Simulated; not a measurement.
# MnAu2: the cost of one run

Computed with an electronic-structure code (reference: DFT r2SCAN, plane waves, PAW, scalar-relativistic, no spin polarisation, unless a step's input says otherwise).

1 further run of the same task is left out (it didn't finish).

### 1 The system as given

It takes space group P4_2/mnm (No. 136, tetragonal). The conventional cell has a = 5.562 Å, b = 5.562 Å, c = 3.778 Å, α = 90.00°, β = 90.00°, γ = 90.00°. Mn (site symmetry mmm) is surrounded by 6 Au at 2.40 to 2.43 Å. Au (site symmetry m2m) is surrounded by 3 Mn at 2.40 to 2.43 Å.

As a file:

```cif
data_structure
_symmetry_space_group_name_H-M 'P4_2/mnm'
_symmetry_Int_Tables_number 136
_cell_length_a 5.5622
_cell_length_b 5.5622
_cell_length_c 3.7783
_cell_angle_alpha 90.000
_cell_angle_beta 90.000
_cell_angle_gamma 90.000
_cell_volume 116.89
loop_
_atom_site_label
_atom_site_type_symbol
_atom_site_symmetry_multiplicity
_atom_site_Wyckoff_symbol
_atom_site_fract_x
_atom_site_fract_y
_atom_site_fract_z
_atom_site_occupancy
Mn1 Mn 2 a 0.00000 0.00000 0.00000 1
Au1 Au 4 f 0.30530 0.30530 0.00000 1
```

### 2 Baseline

Input file input.yaml:

```yaml
crystal:
  lattice:
    - [5.562151, 0.0, 0.0]
    - [0.0, 5.562151, 0.0]
    - [0.0, 0.0, 3.778287]
  atoms:
    - { symbol: Mn, position: [0.0, 0.0, 0.0] }
    - { symbol: Mn, position: [0.5, 0.5, 0.5] }
    - { symbol: Au, position: [0.3053, 0.3053, 0.0] }
    - { symbol: Au, position: [0.1947, 0.8053, 0.5] }
    - { symbol: Au, position: [0.6947, 0.6947, 0.0] }
    - { symbol: Au, position: [0.8053, 0.1947, 0.5] }
  symmetry: { tolerance: 0.0003 }
kpoints:
  mp_grid: { grid: [3, 3, 5], shift: [0, 0, 0] }
magnetization:
  spin_polarized: false
scf:
  occupations: { method: gaussian, width: 0.0751 }
hamiltonian:
  pseudopotentials: { kind: paw }
  xc: r2scan
basis:
  ecutwfc: 500
output:
  forces: true
  stress: true
  eigenvalues: true
```

The run is started by

```console
$ dft run input.yaml --threads 1 --pin off --max-ram 2560MiB --backend cpu --events-out ev --progress --plain --runs-dir out
```

What time and memory should one allow on 1 thread of an x86-64 CPU, shared host?

About 9.5 s, with a peak of 0.74 GiB.
